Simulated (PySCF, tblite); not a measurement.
# C5H16Ge2: geometry, infrared bands and NMR shifts

Aim: predict the infrared bands and NMR shifts of C5H16Ge2 (`C[CH2][GeH]([CH2]C)[CH2][GeH3]`).

Computed with tblite 0.8.0 and PySCF 2.14.0, with density-fitted response routines of our own, on a single molecule in the gas phase. Atoms count from 0, in the outputs and in this text.

## 1. The starting structure

23 atoms, charge 0, multiplicity 1; geometry from: force field or distance geometry start.

Bonds of the start (Å): C0–C1 1.53, C1–Ge2 1.95, Ge2–C3 1.96, C3–C4 1.52, Ge2–C5 1.93, C5–Ge6 1.95, C0–H7 1.12, C0–H8 1.11, C0–H9 1.10, C1–H10 1.10, C1–H11 1.11, Ge2–H12 1.57, C3–H13 1.10, C3–H14 1.10, C4–H15 1.11, C4–H16 1.11, C4–H17 1.11, C5–H18 1.11, C5–H19 1.12, Ge6–H20 1.55, Ge6–H21 1.55, Ge6–H22 1.56.

## 2. Optimising the geometry with GFN2-xTB

Job settings and geometry (Å):

```
{"job": {"kind": "relax", "xc": "GFN2-xTB", "basis": "xTB"}, "charge": 0, "multiplicity": 1}
C     -1.474800    -2.544200    -0.138000
C     -1.136100    -1.316300    -0.984100
Ge    -0.738500     0.209200     0.171600
C     -0.258100     1.737000    -0.964500
C      0.086300     2.940100    -0.096600
C      0.675400    -0.204600     1.423600
Ge     2.306900    -0.660800     0.458800
H     -2.355300    -2.319700     0.511600
H     -1.727500    -3.394600    -0.805200
H     -0.625600    -2.833300     0.503800
H     -1.986000    -1.068500    -1.641100
H     -0.245200    -1.543100    -1.599200
H     -2.029100     0.574900     0.979400
H     -1.108200     1.971500    -1.623800
H      0.612200     1.459800    -1.580800
H      0.968000     2.726200     0.545200
H     -0.773300     3.218900     0.544000
H      0.327100     3.796700    -0.762900
H      0.374000    -1.056900     2.067300
H      0.877300     0.678700     2.078000
H      2.744400     0.540800    -0.411000
H      2.048000    -1.901700    -0.428700
H      3.433100    -0.983300     1.494300
```

Started as:

```console
OMP_NUM_THREADS=1 python probes_run.py task.json out
```

One launch serves the whole session: the jobs run in the order shown.

What it wrote:

```text
step      E/eV     max force
  0    -616.93239    1.215
  1    -617.04230    0.599
  2    -617.10289    0.474
  3    -617.12154    0.332
  4    -617.14020    0.202
  5    -617.14733    0.237
  6    -617.15446    0.232
  7    -617.15931    0.176
  8    -617.16465    0.167
  9    -617.16851    0.153
 10    -617.17100    0.115
 11    -617.17255    0.070
 12    -617.17407    0.107
 13    -617.17567    0.125
 14    -617.17722    0.102
 15    -617.17852    0.079
 16    -617.17962    0.082
 17    -617.18071    0.113
 18    -617.18182    0.102
 19    -617.18273    0.063
 20    -617.18330    0.050
 21    -617.18363    0.049
 22    -617.18388    0.053
 23    -617.18409    0.037
 24    -617.18430    0.036
 25    -617.18453    0.037
 26    -617.18480    0.057
 27    -617.18506    0.056
 28    -617.18526    0.031
 29    -617.18539    0.023
 30    -617.18551    0.029
 31    -617.18569    0.049
 32    -617.18592    0.054
 33    -617.18615    0.036
 34    -617.18637    0.037
 35    -617.18658    0.033
 36    -617.18681    0.044
 37    -617.18703    0.037
 38    -617.18722    0.032
 39    -617.18740    0.034
 40    -617.18764    0.049
 41    -617.18794    0.059
 42    -617.18819    0.037
 43    -617.18833    0.022
 44    -617.18840    0.020
 45    -617.18847    0.031
 46    -617.18854    0.028
 47    -617.18859    0.014
 48    -617.18862    0.011
 49    -617.18865    0.020
 50    -617.18869    0.027
 51    -617.18874    0.024
 52    -617.18878    0.012
 53    -617.18881    0.012
 54    -617.18885    0.023
 55    -617.18890    0.032
 56    -617.18896    0.029
 57    -617.18902    0.015
 58    -617.18905    0.016
 59    -617.18910    0.024
 60    -617.18917    0.038
 61    -617.18928    0.044
 62    -617.18940    0.035
 63    -617.18948    0.016
 64    -617.18953    0.019
 65    -617.18956    0.023
 66    -617.18961    0.024
 67    -617.18968    0.020
 68    -617.18976    0.022
 69    -617.18982    0.017
 70    -617.18986    0.017
 71    -617.18990    0.015
 72    -617.18993    0.011
 73    -617.18996    0.009
```

The steps of the relaxation: (not every step is listed)

```
step  energy from step 0 (eV)  largest force (eV/Å)
   0                   0.0000                1.2149
   1                  -0.1099                0.5991
   2                  -0.1705                0.4744
   3                  -0.1891                0.3318
   4                  -0.2078                0.2022
   5                  -0.2149                0.2367
   6                  -0.2221                0.2316
   7                  -0.2269                0.1757
   8                  -0.2323                0.1666
  14                  -0.2448                0.1021
  20                  -0.2509                0.0503
  26                  -0.2524                0.0571
  32                  -0.2535                0.0542
  38                  -0.2548                0.0321
  44                  -0.2560                0.0197
  50                  -0.2563                0.0274
  56                  -0.2566                0.0285
  62                  -0.2570                0.0354
  68                  -0.2574                0.0216
  69                  -0.2574                0.0172
  70                  -0.2575                0.0170
  71                  -0.2575                0.0150
  72                  -0.2575                0.0114
  73                  -0.2576                0.0094
```

Distances of close pairs at the start and the end, largest changes first:

```
   bond  before (Å)  after (Å)  change (Å)
Ge6–H22       1.564      1.501      -0.063
 Ge2–C5       1.933      1.988      +0.055
Ge6–H21       1.547      1.495      -0.052
Ge6–H20       1.547      1.495      -0.051
Ge2–H12       1.566      1.528      -0.038
 C1–Ge2       1.955      1.991      +0.037
  C0–H7       1.117      1.089      -0.028
 C5–H19       1.118      1.089      -0.028
```

The final coordinates are the input of the step that follows.

## 3. Harmonic vibrations with GFN2-xTB

Job settings and geometry (Å):

```
{"job": {"kind": "ir", "xc": "GFN2-xTB", "basis": "xTB"}, "charge": 0, "multiplicity": 1}
C     -1.478546    -2.616099    -0.183228
C     -1.209777    -1.350096    -0.983257
Ge    -0.780647     0.223318     0.159248
C     -0.309723     1.798920    -0.963663
C      0.128286     3.006291    -0.147843
C      0.675559    -0.201221     1.444440
Ge     2.353156    -0.674532     0.554168
H     -2.285877    -2.452275     0.528519
H     -1.760829    -3.438376    -0.839002
H     -0.590538    -2.913397     0.372605
H     -2.082930    -1.108474    -1.591719
H     -0.380581    -1.520116    -1.672459
H     -2.005911     0.567793     1.004310
H     -1.176901     2.061739    -1.572045
H      0.486615     1.512335    -1.653088
H      1.037497     2.782767     0.408553
H     -0.646359     3.285113     0.564583
H      0.324923     3.860847    -0.793603
H      0.358894    -1.025185     2.082948
H      0.839528     0.658072     2.093741
H      2.866942     0.436193    -0.304716
H      2.204894    -1.878105    -0.320270
H      3.427573    -0.988525     1.553552
```

What it wrote:

```text
mode    cm-1     km/mol
  1      27.8      0.09
  2      38.2      0.01
  3      52.9      0.18
  4      83.4      0.05
  5      89.2      0.28
  6     111.5      0.38
  7     156.0      1.77
  8     160.8      0.15
  9     220.9      0.05
 10     244.6      2.79
 11     259.4      1.82
 12     261.6      3.14
 13     440.2     12.69
 14     451.7     25.43
 15     538.9      2.01
 16     552.6     43.42
 17     556.8     36.49
 18     587.4     16.32
 19     639.0    240.01
 20     681.8     82.72
 21     688.8    275.94
 22     736.7     15.23
 23     743.9    208.97
 24     793.1    353.66
 25     865.1     93.17
 26     865.8    110.78
 27     961.7      0.43
 28     969.7     21.10
 29     982.2      2.78
 30    1005.0     18.31
 31    1009.3      1.11
 32    1066.6     21.10
 33    1071.3     25.25
 34    1075.8     27.51
 35    1230.1      0.01
 36    1235.9      9.78
 37    1256.4      4.87
 38    1259.4      0.93
 39    1411.2      0.87
 40    1411.5      0.59
 41    1423.1      0.31
 42    1460.1      0.53
 43    1462.2      1.00
 44    1500.2      0.55
 45    1500.8      2.88
 46    1504.4      0.26
 47    1504.9      4.86
 48    1830.9    545.04
 49    1964.5    234.55
 50    2046.9    480.94
 51    2066.9    446.70
 52    2948.5      3.61
 53    2952.1     95.63
 54    2958.1     33.72
 55    2961.9      6.59
 56    2964.1     18.52
 57    2968.4     58.07
 58    3006.3     47.05
 59    3007.3     83.48
 60    3009.9     46.91
 61    3010.7     51.94
 62    3017.2     25.01
 63    3018.1     29.12
```

Which atoms move in the most intense modes:

```
cm⁻¹  km/mol                         atoms
 639   240.0             C5 47 %, H12 13 %
 689   275.9   C5 26 %, H19 23 %, H18 22 %
 744   209.0            H12 26 %, H13 10 %
 793   353.7  H21 31 %, H20 31 %, H22 30 %
1831   545.0                      H12 98 %
1964   234.6  H22 56 %, H20 22 %, H21 22 %
2047   480.9  H22 43 %, H20 28 %, H21 27 %
2067   446.7            H21 50 %, H20 49 %
```

## 4. NMR shieldings: PBE0/pcSseg-1

Settings changed since step 3:

```diff
@@ -1,2 +1,2 @@
-{"job": {"kind": "ir", "xc": "GFN2-xTB", "basis": "xTB"}, "charge": 0, "multiplicity": 1}
+{"job": {"kind": "nmr", "xc": "PBE0", "basis": "pcSseg-1"}, "charge": 0, "multiplicity": 1}
 C     -1.478546    -2.616099    -0.183228
```

Method: GIAO PBE0/pcSseg-1 NMR shielding, non-relativistic, gas phase.

What it wrote:

```text
coarse grid: 80288 points
cycle   1  E = -4352.7922256786  dE = -1.114e+00  |g| = 1.269e+00  |ddm| = 4.243e+00
cycle   2  E = -4352.7317143726  dE =  6.051e-02  |g| = 1.308e+00  |ddm| = 1.316e+00
cycle   3  E = -4352.9273451771  dE = -1.956e-01  |g| = 1.195e-01  |ddm| = 8.364e-01
cycle   4  E = -4352.9296903768  dE = -2.345e-03  |g| = 4.093e-02  |ddm| = 1.204e-01
cycle   5  E = -4352.9300825170  dE = -3.921e-04  |g| = 7.020e-03  |ddm| = 4.042e-02
cycle   6  E = -4352.9300941763  dE = -1.166e-05  |g| = 2.002e-03  |ddm| = 8.847e-03
cycle   7  E = -4352.9300950405  dE = -8.643e-07  |g| = 6.095e-04  |ddm| = 2.038e-03
final grid: 168072 points
cycle   8  E = -4352.9301189341  dE = -8.917e-08  |g| = 7.949e-04  |ddm| = 2.840e-03
cycle   9  E = -4352.9301188441  dE =  9.005e-08  |g| = 1.052e-03  |ddm| = 1.358e-03
cycle  10  E = -4352.9301190420  dE = -1.979e-07  |g| = 6.423e-05  |ddm| = 8.065e-04
cycle  11  E = -4352.9301190429  dE = -9.359e-10  |g| = 1.416e-05  |ddm| = 7.078e-05
converged SCF energy = -4352.9301190429

GIAO shielding tensors (ppm)
atom      isotropic    diamagn.    paramagn.     s11        s22        s33       span
  0 C      175.325     246.851     -71.526    167.726    170.350    187.899     20.172
  1 C      176.777     252.238     -75.461    168.171    174.196    187.964     19.793
  2 Ge    1367.061    2758.195   -1391.134   1292.677   1370.823   1437.683    145.006
  3 C      176.750     252.268     -75.518    168.149    174.164    187.937     19.788
  4 C      175.304     246.861     -71.557    167.732    170.311    187.867     20.135
  5 C      201.826     255.872     -54.046    197.191    202.032    206.256      9.065
  6 Ge    1578.490    2756.385   -1177.895   1514.477   1527.185   1693.807    179.330
  7 H       30.741      30.045       0.696     25.759     29.008     37.455     11.696
  8 H       30.267      27.614       2.653     24.837     26.899     39.064     14.228
  9 H       30.687      31.363      -0.676     24.668     31.913     35.481     10.812
 10 H       30.846      32.347      -1.501     24.676     29.648     38.213     13.538
 11 H       30.764      33.914      -3.150     26.477     29.753     36.063      9.586
 12 H       27.347      32.125      -4.778     21.515     21.709     38.818     17.302
 13 H       30.842      32.349      -1.507     24.674     29.645     38.208     13.534
 14 H       30.762      33.917      -3.156     26.477     29.753     36.055      9.578
 15 H       30.682      31.355      -0.673     24.664     31.909     35.472     10.807
 16 H       30.737      30.040       0.697     25.756     29.006     37.448     11.692
 17 H       30.262      27.607       2.654     24.829     26.897     39.059     14.231
 18 H       31.590      32.792      -1.203     25.652     28.803     40.315     14.662
 19 H       31.591      32.790      -1.199     25.653     28.804     40.315     14.662
 20 H       28.279      30.698      -2.419     20.570     25.037     39.229     18.659
 21 H       28.279      30.700      -2.421     20.569     25.039     39.229     18.660
 22 H       28.032      29.000      -0.968     20.934     21.983     41.180     20.246
```

It took 2.5 min on 1 thread of Intel Xeon at 2.70GHz, shared host; peak memory 1.1 GiB.

The references, computed at this level on geometries of the same kind, shield at (ppm): ¹H TMS 31.72, ¹³C TMS 186.9, ⁷³Ge GeMe4 1331. Their shielding less the atom's gives the shift. The references are single molecules in the gas phase. Atoms listed in one row are averaged.

```
                    atoms                            environment  σ (ppm)  δ (ppm)
                   C0, C4                          methyl carbon    175.3     11.6
                   C1, C3                   sp3 CH2 bonded to Ge    176.8     10.2
                       C5                 sp3 CH2 bonded to 2 Ge    201.8    -14.9
                      H12  hydrogen on a germanium bonded to 3 C    27.35     4.37
            H20, H21, H22    hydrogen on a germanium bonded to C    28.20     3.52
H7, H8, H9, H15, H16, H17            hydrogen on a methyl carbon    30.56     1.15
                 H11, H14    hydrogen on an sp3 CH2 bonded to Ge    30.76     0.95
                 H10, H13    hydrogen on an sp3 CH2 bonded to Ge    30.84     0.87
                 H18, H19  hydrogen on an sp3 CH2 bonded to 2 Ge    31.59     0.13
                      Ge2             germanium bonded to 3 C, H     1367      -36
                      Ge6             germanium bonded to C, 3 H     1578     -248
```

Charges from the same density, by scheme (e):

```
 atoms  Mulliken    IAO  Hirshfeld  ESP fit
C0, C4     -0.27  -0.41      -0.12    -0.16
C1, C3     -0.52  -0.49      -0.15    -0.03
   Ge2      0.58   0.76       0.37     0.23
    C5     -0.75  -0.75      -0.23    -0.33
   Ge6      0.24   0.48       0.29     0.29
```

Mayer bond orders: C0–C1 1.04, C1–Ge2 0.97, Ge2–C3 0.97, C3–C4 1.04, Ge2–C5 0.92, C5–Ge6 0.94.

The fields below are evaluated on a grid from the run's orbitals.

Frontier orbitals at PBE0/pcSseg-1, with the share of their density that lies nearest to each atom:

```
orbital  energy (eV)                                                   lies on
   HOMO        -7.77  C1, C3 about 21 % each; Ge2 18 %; H8, H17 about 7 % each
   LUMO         0.84  5 H atoms about 9 % each; C5 7 %; H9, H15 about 6 % each
```

ELF in a plane through or near 7 of the atoms.

Ten even steps from '0' (0.00) to '9' (1.00):
```
0000000000000000000000000000
0000000000000000000000000000
0000000000003663000000000000
0000000000049999400000000000
0000000000027997200000000000
0000000002333113331000000000
0000000016871661786100000000
0000000000553113550000000000
0000004510001221000164000000
0000004750000110000574000000
0003897555565335655457983000
0008999776947447486779997000
0004998226874224786228994000
0000010039994004999300100000
0000000017971001797100000000
0000000000000000000000000000
0000000000000000000000000000
0000000000000000000000000000
0000000000000000000000000000
0000000000000000000000000000
```
The map spans 12.8 Å across and 13.0 Å up, centred on the molecule. Atoms in the plane (x, y in Å): C1 (1.6, -1.1), C3 (-1.6, -1.1), Ge6 (0.0, 2.5), H8 (3.8, -1.0), H10 (1.6, -2.2), H13 (-1.6, -2.2), H17 (-3.8, -1.0).

On the surface of density 0.002 e/bohr³ the electrostatic potential runs from -0.18 to 0.77 V.

## 5. Summary of results

```
                                                               quantity                                   value
                              strongest single infrared mode (GFN2-xTB)                   1831 cm⁻¹, 545 km/mol
                                           zero-point energy (GFN2-xTB)                          115.6 kcal/mol
¹³C shifts against TMS (PBE0/pcSseg-1, means over atoms taken as alike)                   11.6, 10.2, -14.9 ppm
 ¹H shifts against TMS (PBE0/pcSseg-1, means over atoms taken as alike)  4.37, 3.52, 1.15, 0.95, 0.87, 0.13 ppm
                              ⁷³Ge shifts against GeMe4 (PBE0/pcSseg-1)                           -36, -248 ppm
                                  surface potential, least and greatest                      -0.18 V and 0.77 V
```

In words: Over 73 steps the energy fell by 0.258 eV; of the close pairs, Ge6–H22 changed most, 1.564 to 1.501 Å. No mode is imaginary among the 63: a minimum at this level. The strongest single mode, at 1831 cm⁻¹, moves mainly H12. Unscaled tight-binding wavenumbers are off by several per cent, some by more. Its intensities can rank the bands wrongly. At PBE0/pcSseg-1: Shielding is most anisotropic at Ge6 (span 179 ppm, paramagnetic term -1178 ppm). Spin-orbit coupling is left out, which matters for shieldings and couplings at and beside the heavy atoms.
